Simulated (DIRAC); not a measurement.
# MoCl2O2 (molybdenum dichloride dioxide): CCSD(T)/dyall-acv2z (X2C-SO, amfi charge 2, uncontracted yes, window high 0.72 Eh, window low -1.21 Eh)

We compute the energy of MoCl2O2 (molybdenum dichloride dioxide). 

The results are computed with DIRAC 26.1 (patched).

13 further runs of the same task are left out: 13 set aside as unsound or not needed.

**1. The molecule**

The species is MoCl2O2 (5 atoms), meant as a singlet with charge 0. SMILES: `O=[Mo](=O)(Cl)Cl`. Geometry: relaxed at PBE0-D4/def2-TZVP, symmetrised.

Bond lengths: O1–Mo2 1.663 Å, Mo2–O3 1.663 Å, Mo2–Cl4 2.242 Å, Mo2–Cl5 2.242 Å. Angles: O1–Mo2–O3 106.8°, O1–Mo2–Cl4 109.6°, O1–Mo2–Cl5 109.6°, O3–Mo2–Cl4 109.6°, O3–Mo2–Cl5 109.6°, Cl4–Mo2–Cl5 111.7°.

**2. A single-point energy at CCSD(T)/dyall-acv2z (X2C-SO, amfi charge 2, uncontracted yes, window high 0.72 Eh, window low -1.21 Eh)**

File Cl2MoO2.xyz:

```xyz
5
Cl2MoO2
O       0.27600359     -0.29921029      1.80477351
Mo      0.18267297     -0.16695428      0.14967454
O       1.34226670     -1.17981067     -0.47883097
Cl     -1.84488022     -0.82592685     -0.54292073
Cl      0.62024483      1.94518451     -0.46049394
```

File calc.inp:

```
! Cl2MoO2
**DIRAC
.TITLE
 Cl2MoO2
.WAVE FUNCTION
**HAMILTONIAN
.X2C
*AMFI
.AMFICH
 +2
**INTEGRALS
*READIN
.UNCONTRACT
**WAVE FUNCTION
.SCF
.RELCCSD
*SCF
.CLOSED SHELL
 92
**MOLTRA
.ACTIVE
energy -1.210 0.72 0.001
**RELCC
.ENERGY
**MOLECULE
*BASIS
.DEFAULT
dyall.acv2z
*END OF
```

The run is started by

```sh
$ pam --inp=calc.inp --mol=Cl2MoO2.xyz --noarch --mw=163 --aw=368
```

What it wrote:

```text
*************************** Hamiltonian defined ***************************
[...]
 * Number of fermion irreps: 1
[...]
 Total charge of the system is :           2
[...]
It.    1    -2377.450182864      0.00D+00  0.00D+00  0.00D+00               0.30450797s   Atom. scrpot
[...]
It.   24    -5118.293550245      1.53D-10  2.10D-08  6.03D-08   DIIS   9    7.07800000s   LL
[...]
* Convergence after   24 iterations.
[...]
                                   TOTAL ENERGY
                                   ------------
   Charge of molecule : 0
   Electronic energy                        :    -5812.8968768293280
   Other contributions to the total energy
   Nuclear repulsion energy                 :      694.6033265842108
[...]
   Total energy                             :    -5118.2935502451173
[...]
  * Closed shell, f = 1.0000
    -739.246679961  ( 2)       -107.490825187  ( 2)       -105.251358535  ( 4)        -98.579560825  ( 2)        -94.642679738  ( 2)
     -94.641931095  ( 2)        -20.659010733  ( 2)        -20.659009243  ( 2)        -19.781513067  ( 2)        -16.332375797  ( 2)
     -15.660130747  ( 2)        -15.658575035  ( 2)        -10.667900723  ( 2)        -10.667896075  ( 2)         -9.592203421  ( 2)
      -9.589531180  ( 2)         -9.466478592  ( 2)         -9.463128954  ( 2)         -9.462796274  ( 2)         -8.111168159  ( 4)
[...]
* HOMO - LUMO gap:
    E(LUMO) :    -0.02102875 au (symmetry E1 )
  - E(HOMO) :    -0.48855178 au (symmetry E1 )
  ------------------------------------------
    gap     :     0.46752303 au
[...]
* REACMO: Coefficients read from CHECKPOINT  - Total energy: -5118.29355024496454
[...]
 T1 diagnostic :                               0.039441226981516
[...]
@ Total CCSD energy :                      -5118.678935370070576
@ Total CCSD+T  energy :                   -5118.734389247715626
@ Total CCSD(T) energy :                   -5118.719078843412717
@ Total CCSD-T  energy :                   -5118.714803799047331
[...]
```

Wall time 6.9 min (1 thread of Intel Xeon Platinum 8259CL at 2.50GHz (Skylake/Cascade Lake), shared host); peak memory 0.68 GiB.

**3. What came out**

Level: CCSD(T)/dyall-acv2z (X2C-SO, amfi charge 2, uncontracted yes, window high 0.72 Eh, window low -1.21 Eh), 32 core and valence orbitals frozen.

```
                               quantity           value
                           total energy  -5118.71908 Eh
    HOMO energy (Hartree–Fock orbitals)       -13.29 eV
    LUMO energy (Hartree–Fock orbitals)        -0.57 eV
  HOMO–LUMO gap (Hartree–Fock orbitals)        12.72 eV
correlation energy (32 orbitals frozen)      -425.5 mEh
                         (T) correction      -40.14 mEh
```

**Reading.** The triples make up 9.4 % of the correlation energy.
